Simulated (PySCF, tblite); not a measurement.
# H₇NOSi₂: metal-cation adducts

What do calculations give for the metal-cation adducts of H₇NOSi₂ (`N[SiH2]O[SiH3]`)?

Computed with tblite 0.8.0 and PySCF 2.14.0 and routines of our own; the level stands in each step. Atoms count from 0.

## 1. The starting structure

11 atoms, charge 0, multiplicity 1; geometry from: start built from the parent or by distance geometry.

## 2. Optimising the geometry with GFN2-xTB

What the job is given:

```
{"job": {"kind": "relax", "xc": "GFN2-xTB", "basis": "xTB"}, "charge": 0, "multiplicity": 1}
N      2.247000    -0.350000    -0.006200
Si     0.763800     0.511500    -0.148100
O     -0.334200    -0.444800     0.616000
Si    -1.993800    -0.452400     0.791300
H      2.996200     0.271400    -0.227200
H      2.353800    -0.610400     0.961400
H      0.473800     0.727800    -1.563400
H      0.972100     1.778400     0.612700
H     -2.420600     0.776200     1.478700
H     -2.382300    -1.629900     1.658200
H     -2.665000    -0.572500    -0.515700
```

Run with:

```
> OMP_NUM_THREADS=1 python redox_run.py task.json out
```

This one command runs all jobs of the session in turn.

What it wrote:

```text
step      E/eV     max force
  0    -384.57853    1.187
  1    -384.63038    0.787
  2    -384.69339    0.829
  3    -384.71651    0.637
  4    -384.76451    0.482
  5    -384.78453    0.531
  6    -384.82393    0.341
  7    -384.83569    0.217
  8    -384.84121    0.185
  9    -384.84615    0.210
 10    -384.85142    0.235
 11    -384.85731    0.184
 12    -384.86169    0.143
 13    -384.86364    0.091
 14    -384.86463    0.093
 15    -384.86563    0.091
 16    -384.86657    0.100
 17    -384.86756    0.101
 18    -384.86859    0.105
 19    -384.86954    0.087
 20    -384.87029    0.108
 21    -384.87094    0.088
 22    -384.87166    0.080
 23    -384.87258    0.089
 24    -384.87365    0.099
 25    -384.87475    0.123
 26    -384.87592    0.113
 27    -384.87737    0.115
 28    -384.87906    0.123
 29    -384.88054    0.086
 30    -384.88145    0.065
 31    -384.88201    0.078
 32    -384.88272    0.088
 33    -384.88379    0.084
 34    -384.88500    0.063
 35    -384.88580    0.070
 36    -384.88635    0.059
 37    -384.88690    0.049
 38    -384.88732    0.084
 39    -384.88779    0.067
 40    -384.88834    0.050
 41    -384.88871    0.039
 42    -384.88900    0.035
 43    -384.88922    0.027
 44    -384.88937    0.029
 45    -384.88952    0.046
 46    -384.88972    0.041
 47    -384.88996    0.060
 48    -384.89013    0.030
 49    -384.89025    0.019
 50    -384.89029    0.018
 51    -384.89032    0.019
 52    -384.89038    0.019
 53    -384.89045    0.021
 54    -384.89051    0.020
 55    -384.89057    0.012
 56    -384.89059    0.009
```

Relaxation path: (not every step is listed)

```csv
step,energy from step 0 (eV),largest force (eV/Å)
0,0.0000,1.1869
1,-0.0519,0.7866
2,-0.1149,0.8292
3,-0.1380,0.6372
4,-0.1860,0.4825
5,-0.2060,0.5308
6,-0.2454,0.3407
7,-0.2572,0.2174
8,-0.2627,0.1846
12,-0.2832,0.1428
16,-0.2880,0.1000
20,-0.2918,0.1080
24,-0.2951,0.0993
28,-0.3005,0.1226
32,-0.3042,0.0879
36,-0.3078,0.0586
40,-0.3098,0.0496
44,-0.3108,0.0294
48,-0.3116,0.0304
51,-0.3118,0.0193
52,-0.3118,0.0192
53,-0.3119,0.0211
54,-0.3120,0.0198
55,-0.3120,0.0121
56,-0.3121,0.0095
```

Distances of close pairs at the start and the end, largest changes first:

```csv
bond,before (Å),after (Å),change (Å)
O2–Si3,1.669,1.611,-0.058
Si3–H9,1.513,1.462,-0.050
Si1–H7,1.492,1.467,-0.025
Si1–O2,1.644,1.619,-0.025
Si3–H10,1.474,1.462,-0.012
N0–H4,0.998,1.006,+0.008
Si3–H8,1.471,1.463,-0.008
N0–Si1,1.721,1.720,-0.001
```

The final coordinates are the input of the step that follows.

## 3. Vibrational analysis with GFN2-xTB

What the job is given:

```
{"job": {"kind": "ir", "xc": "GFN2-xTB", "basis": "xTB"}, "charge": 0, "multiplicity": 1}
N      2.102783    -0.370398     0.113135
Si     0.814889     0.730843    -0.179989
O     -0.495386     0.018360     0.451092
Si    -1.986527    -0.468285     0.817884
H      3.034795    -0.119115    -0.169979
H      2.126404    -0.866331     0.989936
H      0.665164     0.845693    -1.627314
H      0.899066     2.034422     0.487972
H     -2.619315     0.603047     1.588338
H     -1.820796    -1.683711     1.614153
H     -2.710229    -0.719186    -0.427572
```

What it wrote:

```text
mode    cm-1     km/mol
  1     -27.4      0.09
  2     -24.4      3.31
  3      48.3      4.31
  4     180.8      5.05
  5     238.1     15.58
  6     497.6    165.13
  7     545.3     89.67
  8     554.0     43.19
  9     579.6     10.27
 10     609.3     71.92
 11     614.0    120.07
 12     731.4    215.18
 13     776.6    220.73
 14     783.8    106.38
 15     797.5    233.94
 16     813.4    664.85
 17     848.0     95.20
 18     909.2    150.87
 19    1129.2    677.24
 20    1516.2     57.35
 21    2195.5    301.90
 22    2241.3    506.58
 23    2249.3    325.04
 24    2268.4    164.21
 25    2276.1    259.07
 26    3477.4      4.05
 27    3522.0      1.01
ZPE 182.156  H(298)-E 206.143  G(298)-E 98.150 kJ/mol  S 362.21 J/(mol K)
```

Hardware: 1 thread of Arm Neoverse N1, shared host.

Which atoms move in the most intense modes:

```csv
cm⁻¹,km/mol,atoms
777,220.7,"H9 58 %, H10 28 %"
798,233.9,"H6 44 %, H7 34 %"
813,664.9,"H9 22 %, H8 22 %, H10 19 %"
1129,677.2,O2 79 %
2196,301.9,H7 89 %
2241,506.6,"H8 74 %, H10 12 %"
2249,325.0,"H9 52 %, H10 42 %"
2276,259.1,"H6 66 %, H10 18 %"
```

## 4. Geometry optimisation at PBE0-D3(BJ)/def2-SVP

Settings changed since step 3:

```diff
@@ -1,2 +1,2 @@
-{"job": {"kind": "ir", "xc": "GFN2-xTB", "basis": "xTB"}, "charge": 0, "multiplicity": 1}
+{"job": {"xc": "PBE0", "basis": "def2-SVP", "d3": "d3bj", "grid": 1, "kind": "geom"}, "charge": 0, "multiplicity": 1}
 N      2.102783    -0.370398     0.113135
```

What it wrote:

```text
step   0  E = -712.58408294  max force = 0.012688
step   1  E = -712.58972373  max force = 0.004215
step   2  E = -712.59032955  max force = 0.001126
step   3  E = -712.59101206  max force = 0.003403
step   4  E = -712.59158941  max force = 0.003802
step   5  E = -712.59241801  max force = 0.004296
step   6  E = -712.59299014  max force = 0.004771
step   7  E = -712.59369294  max force = 0.003878
step   8  E = -712.59380637  max force = 0.004879
step   9  E = -712.59403827  max force = 0.003410
step  10  E = -712.59419918  max force = 0.001138
step  11  E = -712.59428405  max force = 0.000711
step  12  E = -712.59431706  max force = 0.000384
step  13  E = -712.59435361  max force = 0.000806
step  14  E = -712.59437235  max force = 0.000770
step  15  E = -712.59438394  max force = 0.000184
optimisation converged
```

Run time: 79 s. Hardware: 1 thread of Arm Neoverse N1, shared host; peak memory 0.42 GiB.

Along the way:

```csv
step,energy from step 0 (eV),largest force component (eV/Å)
0,0.0000,0.6524
1,-0.1535,0.2167
2,-0.1700,0.0579
3,-0.1886,0.1750
4,-0.2043,0.1955
5,-0.2268,0.2209
6,-0.2424,0.2453
7,-0.2615,0.1994
8,-0.2646,0.2509
9,-0.2709,0.1753
10,-0.2753,0.0585
11,-0.2776,0.0366
12,-0.2785,0.0197
13,-0.2795,0.0414
14,-0.2800,0.0396
15,-0.2803,0.0095
```

Distances of close pairs at the start and the end, largest changes first:

```csv
bond,before (Å),after (Å),change (Å)
Si1–O2,1.619,1.666,+0.046
O2–Si3,1.611,1.652,+0.042
Si3–H10,1.462,1.495,+0.033
Si3–H8,1.463,1.496,+0.032
Si1–H6,1.460,1.491,+0.031
Si3–H9,1.462,1.491,+0.029
Si1–H7,1.467,1.491,+0.024
N0–H4,1.006,1.014,+0.008
```

The end geometry stands in the next job.

```csv
at the end point,value
point group (found at 0.08 Å tolerance),Cs
"rotational constants (GHz, main isotopes)","17.164, 1.817, 1.727"
dipole moment (D),1.18
```

## 5. Single point (H7NOSi2): PBE0-D3(BJ)/def2-TZVP

Geometry: PBE0-D3(BJ)/def2-SVP.

What the job is given:

```
{"job": {"kind": "sp", "xc": "PBE0", "basis": "def2-TZVP", "d3": "d3bj", "grid": 2}, "charge": 0, "multiplicity": 1}
N      2.380908     0.190428     0.250804
Si     0.774598     0.702715    -0.057586
O     -0.389605    -0.348509     0.503106
Si    -1.999807    -0.665359     0.695990
H      2.783745    -0.573306    -0.280319
H      2.758071     0.219175     1.191349
H      0.613770     0.814932    -1.535601
H      0.573046     2.011292     0.628439
H     -2.662685     0.423137     1.478839
H     -2.150092    -1.954669     1.429573
H     -2.679560    -0.776855    -0.631422
```

What it wrote:

```text
coarse grid: 9736 points
cycle   1  E = -712.8507172551  dE =  1.269e-01  |g| = 8.341e-01  |ddm| = 2.360e+00
cycle   2  E = -712.5977095256  dE =  2.530e-01  |g| = 1.408e+00  |ddm| = 1.226e+00
cycle   3  E = -712.9713314251  dE = -3.736e-01  |g| = 1.249e-01  |ddm| = 8.715e-01
cycle   4  E = -712.9734942835  dE = -2.163e-03  |g| = 6.989e-02  |ddm| = 1.051e-01
cycle   5  E = -712.9744513386  dE = -9.571e-04  |g| = 9.457e-03  |ddm| = 4.266e-02
cycle   6  E = -712.9744692500  dE = -1.791e-05  |g| = 7.435e-04  |ddm| = 6.590e-03
cycle   7  E = -712.9744693734  dE = -1.233e-07  |g| = 2.095e-04  |ddm| = 8.716e-04
final grid: 83656 points
cycle   8  E = -712.9701264977  dE = -1.454e-05  |g| = 7.846e-03  |ddm| = 1.398e-02
cycle   9  E = -712.9701083027  dE =  1.819e-05  |g| = 1.251e-02  |ddm| = 1.034e-02
cycle  10  E = -712.9701376459  dE = -2.934e-05  |g| = 7.453e-04  |ddm| = 6.522e-03
cycle  11  E = -712.9701377297  dE = -8.379e-08  |g| = 2.404e-04  |ddm| = 4.572e-04
cycle  12  E = -712.9701377411  dE = -1.137e-08  |g| = 4.186e-05  |ddm| = 1.637e-04
cycle  13  E = -712.9701377414  dE = -3.017e-10  |g| = 6.362e-06  |ddm| = 2.876e-05
converged SCF energy = -712.9701377414
```

Wall time 10 s (1 thread of Arm Neoverse N1, shared host); peak memory 0.6 GiB.

## 6. Optimising the geometry with GFN2-xTB

This step treats AlH7NOSi2+, `N[SiH2]O[SiH3].[Al+]`.

What the job is given:

```
{"job": {"kind": "relax", "xc": "GFN2-xTB", "basis": "xTB"}, "charge": 1, "multiplicity": 1}
N      2.397200     0.184300     0.245500
Si     0.763900     0.711400    -0.080600
O     -0.372200    -0.356100     0.506300
Si    -2.002300    -0.650700     0.675400
H      2.780500    -0.577100    -0.269000
H      2.747100     0.217500     1.182600
H      0.614200     0.820800    -1.546600
H      0.584500     2.020300     0.633500
H     -2.653700     0.416300     1.477600
H     -2.159400    -1.957300     1.434900
H     -2.686500    -0.780800    -0.638300
Al     0.365400    -2.149100     0.269800
```

What it wrote:

```text
step      E/eV     max force
  0    -401.33434    2.746
  1    -401.57231    1.469
  2    -401.74167    0.801
  3    -401.78569    0.620
  4    -401.82238    0.412
  5    -401.84229    0.469
  6    -401.88520    0.510
  7    -401.91397    0.640
  8    -401.94965    0.636
  9    -401.99427    0.567
 10    -402.04423    0.721
 11    -402.07512    0.729
 12    -402.11007    0.679
 13    -402.13717    0.776
 14    -402.16111    0.329
 15    -402.17583    0.384
 16    -402.18405    0.400
 17    -402.20589    0.466
 18    -402.22350    0.443
 19    -402.24024    0.339
 20    -402.25264    0.307
 21    -402.26488    0.304
 22    -402.27515    0.324
 23    -402.28414    0.261
 24    -402.29131    0.183
 25    -402.29664    0.225
 26    -402.30101    0.195
 27    -402.30467    0.192
 28    -402.30788    0.173
 29    -402.31047    0.126
 30    -402.31271    0.118
 31    -402.31465    0.141
 32    -402.31674    0.174
 33    -402.31939    0.173
 34    -402.32266    0.179
 35    -402.32588    0.151
 36    -402.32830    0.118
 37    -402.32989    0.109
 38    -402.33119    0.101
 39    -402.33249    0.104
 40    -402.33376    0.090
 41    -402.33474    0.095
 42    -402.33533    0.085
 43    -402.33565    0.045
 44    -402.33593    0.051
 45    -402.33626    0.076
 46    -402.33665    0.090
 47    -402.33699    0.086
 48    -402.33716    0.030
 49    -402.33727    0.029
 50    -402.33742    0.051
 51    -402.33769    0.079
 52    -402.33803    0.088
 53    -402.33830    0.057
 54    -402.33843    0.028
 55    -402.33852    0.026
 56    -402.33865    0.047
 57    -402.33883    0.064
 58    -402.33901    0.052
 59    -402.33911    0.024
 60    -402.33917    0.020
 61    -402.33924    0.030
 62    -402.33934    0.048
 63    -402.33950    0.063
 64    -402.33976    0.078
 65    -402.34012    0.073
 66    -402.34047    0.061
 67    -402.34068    0.037
 68    -402.34079    0.027
 69    -402.34089    0.031
 70    -402.34106    0.046
 71    -402.34138    0.073
 72    -402.34185    0.081
 73    -402.34234    0.057
 74    -402.34266    0.035
 75    -402.34284    0.034
 76    -402.34303    0.040
 77    -402.34336    0.051
 78    -402.34377    0.047
 79    -402.34397    0.026
 80    -402.34411    0.043
 81    -402.34418    0.023
 82    -402.34423    0.021
 83    -402.34428    0.025
 84    -402.34440    0.036
 85    -402.34453    0.036
 86    -402.34467    0.027
 87    -402.34477    0.018
 88    -402.34483    0.013
 89    -402.34485    0.012
 90    -402.34488    0.016
 91    -402.34494    0.016
 92    -402.34503    0.022
 93    -402.34511    0.021
 94    -402.34515    0.012
 95    -402.34516    0.008
```

Step by step: (not every step is listed)

```csv
step,energy from step 0 (eV),largest force (eV/Å)
0,0.0000,2.7463
1,-0.2380,1.4690
2,-0.4073,0.8014
3,-0.4513,0.6198
4,-0.4880,0.4118
5,-0.5079,0.4693
6,-0.5509,0.5098
7,-0.5796,0.6398
8,-0.6153,0.6364
16,-0.8497,0.4000
24,-0.9570,0.1829
32,-0.9824,0.1743
40,-0.9994,0.0903
48,-1.0028,0.0301
56,-1.0043,0.0471
64,-1.0054,0.0780
72,-1.0075,0.0812
80,-1.0098,0.0430
88,-1.0105,0.0127
90,-1.0105,0.0158
91,-1.0106,0.0158
92,-1.0107,0.0220
93,-1.0108,0.0207
94,-1.0108,0.0124
95,-1.0108,0.0081
```

Close pairs (by a distance rule), those that changed most:

```csv
bond,before (Å),after (Å),change (Å)
N0–Al11,3.094,2.289,-0.805
O2–Si3,1.665,1.736,+0.071
Si3–H9,1.519,1.457,-0.062
Si1–H7,1.502,1.451,-0.051
Si3–H10,1.487,1.455,-0.032
O2–Al11,1.953,1.922,-0.031
Si3–H8,1.485,1.455,-0.030
N0–Si1,1.747,1.776,+0.029
```

The end geometry stands in the next job.

## 7. Harmonic vibrations with GFN2-xTB

What the job is given:

```
{"job": {"kind": "ir", "xc": "GFN2-xTB", "basis": "xTB"}, "charge": 1, "multiplicity": 1}
N      2.121697    -0.211166     0.271590
Si     0.610565     0.646539    -0.095512
O     -0.333115    -0.624868     0.497389
Si    -2.064722    -0.592989     0.618631
H      2.764371    -0.298604    -0.513600
H      2.669164     0.214253     1.019087
H      0.389285     0.760048    -1.524097
H      0.404191     1.804980     0.752661
H     -2.307040     0.502694     1.545141
H     -2.300866    -1.936167     1.132217
H     -2.476838    -0.336622    -0.753200
Al     0.901986    -2.028888     0.940751
```

What it wrote:

```text
mode    cm-1     km/mol
  1      22.4      4.00
  2      86.0      0.00
  3     118.7      8.35
  4     154.5     10.39
  5     185.4      0.79
  6     236.1     11.40
  7     259.9     37.35
  8     336.9     22.52
  9     497.8     45.75
 10     503.0     35.78
 11     536.6      5.50
 12     607.3    114.85
 13     621.6    118.53
 14     684.5    599.36
 15     717.5     44.97
 16     721.9    168.08
 17     734.1     55.46
 18     746.0    227.93
 19     764.7     57.44
 20     810.0     55.87
 21     830.2     79.37
 22     887.9    315.52
 23    1465.1     97.71
 24    2313.1     71.86
 25    2342.8    133.26
 26    2345.6    180.71
 27    2387.2    233.05
 28    2391.1    112.37
 29    3320.3     46.70
 30    3341.1     61.09
ZPE 185.238  H(298)-E 212.751  G(298)-E 96.372 kJ/mol  S 390.33 J/(mol K)
```

Which atoms move in the most intense modes:

```csv
cm⁻¹,km/mol,atoms
622,118.5,"H9 41 %, O2 25 %, Si3 11 %"
684,599.4,"O2 35 %, Si1 19 %, H7 13 %, H6 12 %"
722,168.1,"H9 60 %, H10 24 %, H8 11 %"
746,227.9,"H6 23 %, H7 22 %, H8 12 %, Si1 12 %"
888,315.5,"H4 40 %, H5 37 %, N0 15 %"
2343,133.3,"H8 67 %, H10 20 %"
2346,180.7,"H10 70 %, H8 23 %"
2387,233.1,H7 89 %
```

## 8. Optimising the geometry at PBE0-D3(BJ)/def2-SVP

This step treats AlH7NOSi2+, `N[SiH2]O[SiH3].[Al+]`.

Settings changed since step 7:

```diff
@@ -1,2 +1,2 @@
-{"job": {"kind": "ir", "xc": "GFN2-xTB", "basis": "xTB"}, "charge": 1, "multiplicity": 1}
+{"job": {"xc": "PBE0", "basis": "def2-SVP", "d3": "d3bj", "grid": 1, "kind": "geom"}, "charge": 1, "multiplicity": 1}
 N      2.121697    -0.211166     0.271590
```

What it wrote:

```text
step   0  E = -954.61255330  max force = 0.020925
step   1  E = -954.62032378  max force = 0.010688
step   2  E = -954.62093168  max force = 0.004368
step   3  E = -954.62105620  max force = 0.000841
step   4  E = -954.62108968  max force = 0.001345
step   5  E = -954.62110819  max force = 0.000459
step   6  E = -954.62111334  max force = 0.000156
optimisation converged
```

Wall time 56 s (1 thread of Arm Neoverse N1, shared host); peak memory 0.5 GiB.

The steps of the relaxation:

```csv
step,energy from step 0 (eV),largest force component (eV/Å)
0,0.0000,1.0760
1,-0.2114,0.5496
2,-0.2280,0.2246
3,-0.2314,0.0432
4,-0.2323,0.0692
5,-0.2328,0.0236
6,-0.2329,0.0080
```

Close pairs (by a distance rule), those that changed most:

```csv
bond,before (Å),after (Å),change (Å)
O2–Al11,1.922,2.107,+0.185
Si1–H6,1.450,1.478,+0.028
Si1–H7,1.451,1.478,+0.028
Si3–H10,1.455,1.483,+0.028
Si3–H8,1.455,1.483,+0.028
Si3–H9,1.457,1.483,+0.026
N0–Al11,2.289,2.313,+0.024
Si1–O2,1.691,1.712,+0.021
```

The final coordinates are the input of the step that follows.

```csv
at the end point,value
"rotational constants (GHz, main isotopes)","3.497, 1.851, 1.256"
```

## 9. Single point (AlH7NOSi2+): PBE0-D3(BJ)/def2-TZVP

Geometry: PBE0-D3(BJ)/def2-SVP.

What the job is given:

```
{"job": {"kind": "sp", "xc": "PBE0", "basis": "def2-TZVP", "d3": "d3bj", "grid": 2}, "charge": 1, "multiplicity": 1}
N      2.151161    -0.188121     0.226807
Si     0.659979     0.726061    -0.084945
O     -0.364596    -0.524000     0.479107
Si    -2.103925    -0.655450     0.631391
H      2.722672    -0.420947    -0.590158
H      2.787388     0.201856     0.927874
H      0.444352     0.953036    -1.529700
H      0.545832     1.914677     0.786789
H     -2.520196     0.405014     1.580952
H     -2.289478    -2.029323     1.158119
H     -2.657434    -0.460648    -0.730631
Al     1.003905    -2.026543     1.035217
```

What it wrote:

```text
coarse grid: 11360 points
cycle   1  E = -954.9797917849  dE =  3.759e-01  |g| = 7.336e-01  |ddm| = 2.448e+00
cycle   2  E = -954.7982029154  dE =  1.816e-01  |g| = 1.221e+00  |ddm| = 9.022e-01
cycle   3  E = -955.0698250798  dE = -2.716e-01  |g| = 1.318e-01  |ddm| = 6.135e-01
cycle   4  E = -955.0731113993  dE = -3.286e-03  |g| = 4.807e-02  |ddm| = 1.128e-01
cycle   5  E = -955.0735183527  dE = -4.070e-04  |g| = 1.799e-02  |ddm| = 3.512e-02
cycle   6  E = -955.0735877875  dE = -6.943e-05  |g| = 1.492e-03  |ddm| = 1.218e-02
cycle   7  E = -955.0735883017  dE = -5.143e-07  |g| = 3.707e-04  |ddm| = 1.709e-03
final grid: 95552 points
cycle   8  E = -955.0688512054  dE = -1.903e-05  |g| = 8.761e-03  |ddm| = 1.779e-02
cycle   9  E = -955.0688254238  dE =  2.578e-05  |g| = 1.454e-02  |ddm| = 1.043e-02
cycle  10  E = -955.0688647099  dE = -3.929e-05  |g| = 9.091e-04  |ddm| = 6.991e-03
cycle  11  E = -955.0688648450  dE = -1.351e-07  |g| = 3.031e-04  |ddm| = 5.729e-04
cycle  12  E = -955.0688648635  dE = -1.851e-08  |g| = 5.975e-05  |ddm| = 2.115e-04
cycle  13  E = -955.0688648643  dE = -8.058e-10  |g| = 1.142e-05  |ddm| = 5.482e-05
converged SCF energy = -955.0688648643
```

Wall time 17 s (1 thread of Arm Neoverse N1, shared host); peak memory 0.69 GiB.

## 10. Optimising the geometry with GFN2-xTB

This step treats AlH7NOSi2+, `N[SiH2]O[SiH3].[Al+]`.

What the job is given:

```
{"job": {"kind": "relax", "xc": "GFN2-xTB", "basis": "xTB"}, "charge": 1, "multiplicity": 1}
N      2.397200     0.184300     0.245500
Si     0.763900     0.711400    -0.080600
O     -0.372200    -0.356100     0.506300
Si    -2.002300    -0.650700     0.675400
H      2.780500    -0.577100    -0.269000
H      2.747100     0.217500     1.182600
H      0.614200     0.820800    -1.546600
H      0.584500     2.020300     0.633500
H     -2.653700     0.416300     1.477600
H     -2.159400    -1.957300     1.434900
H     -2.686500    -0.780800    -0.638300
Al     3.678300     1.394500    -0.694300
```

What it wrote:

```text
step      E/eV     max force
  0    -401.09549    3.846
  1    -401.44682    1.704
  2    -401.60587    1.273
  3    -401.67440    0.757
  4    -401.71526    0.555
  5    -401.75339    0.468
  6    -401.77332    0.494
  7    -401.79096    0.376
  8    -401.80381    0.262
  9    -401.81174    0.323
 10    -401.82086    0.336
 11    -401.83566    0.325
 12    -401.85090    0.336
 13    -401.86306    0.331
 14    -401.87043    0.237
 15    -401.87664    0.254
 16    -401.88388    0.212
 17    -401.89002    0.255
 18    -401.89455    0.244
 19    -401.89884    0.192
 20    -401.90376    0.240
 21    -401.91023    0.281
 22    -401.91763    0.236
 23    -401.92277    0.169
 24    -401.92547    0.179
 25    -401.92746    0.143
 26    -401.92885    0.135
 27    -401.93007    0.102
 28    -401.93138    0.116
 29    -401.93320    0.135
 30    -401.93611    0.153
 31    -401.94025    0.201
 32    -401.94463    0.205
 33    -401.94813    0.169
 34    -401.95089    0.115
 35    -401.95331    0.125
 36    -401.95605    0.133
 37    -401.95923    0.145
 38    -401.96197    0.162
 39    -401.96412    0.114
 40    -401.96605    0.109
 41    -401.96764    0.149
 42    -401.96930    0.153
 43    -401.97115    0.126
 44    -401.97306    0.113
 45    -401.97477    0.117
 46    -401.97644    0.134
 47    -401.97748    0.109
 48    -401.97801    0.043
 49    -401.97819    0.033
 50    -401.97827    0.027
 51    -401.97839    0.023
 52    -401.97857    0.030
 53    -401.97874    0.023
 54    -401.97884    0.017
 55    -401.97889    0.017
 56    -401.97892    0.015
 57    -401.97895    0.014
 58    -401.97897    0.012
 59    -401.97899    0.009
```

Hardware: 1 thread of Arm Neoverse N1, shared host.

Along the way: (not every step is listed)

```csv
step,energy from step 0 (eV),largest force (eV/Å)
0,0.0000,3.8465
1,-0.3513,1.7044
2,-0.5104,1.2726
3,-0.5789,0.7568
4,-0.6198,0.5545
5,-0.6579,0.4684
6,-0.6778,0.4941
7,-0.6955,0.3764
8,-0.7083,0.2624
12,-0.7554,0.3363
16,-0.7884,0.2117
20,-0.8083,0.2404
24,-0.8300,0.1792
28,-0.8359,0.1158
32,-0.8491,0.2046
36,-0.8606,0.1334
40,-0.8706,0.1087
44,-0.8776,0.1127
48,-0.8825,0.0434
52,-0.8831,0.0297
54,-0.8834,0.0169
55,-0.8834,0.0168
56,-0.8834,0.0149
57,-0.8835,0.0137
58,-0.8835,0.0117
59,-0.8835,0.0092
```

Distances of close pairs at the start and the end, largest changes first:

```csv
bond,before (Å),after (Å),change (Å)
N0–Si1,1.747,1.912,+0.165
Si1–O2,1.666,1.581,-0.085
N0–Al11,1.997,1.926,-0.071
Si3–H9,1.519,1.460,-0.060
Si1–H7,1.502,1.452,-0.050
N0–H4,0.996,1.029,+0.033
Si3–H10,1.487,1.455,-0.032
Si3–H8,1.485,1.455,-0.030
```

The next job starts from the end point, and lists it.

[end of part 1 of 4]
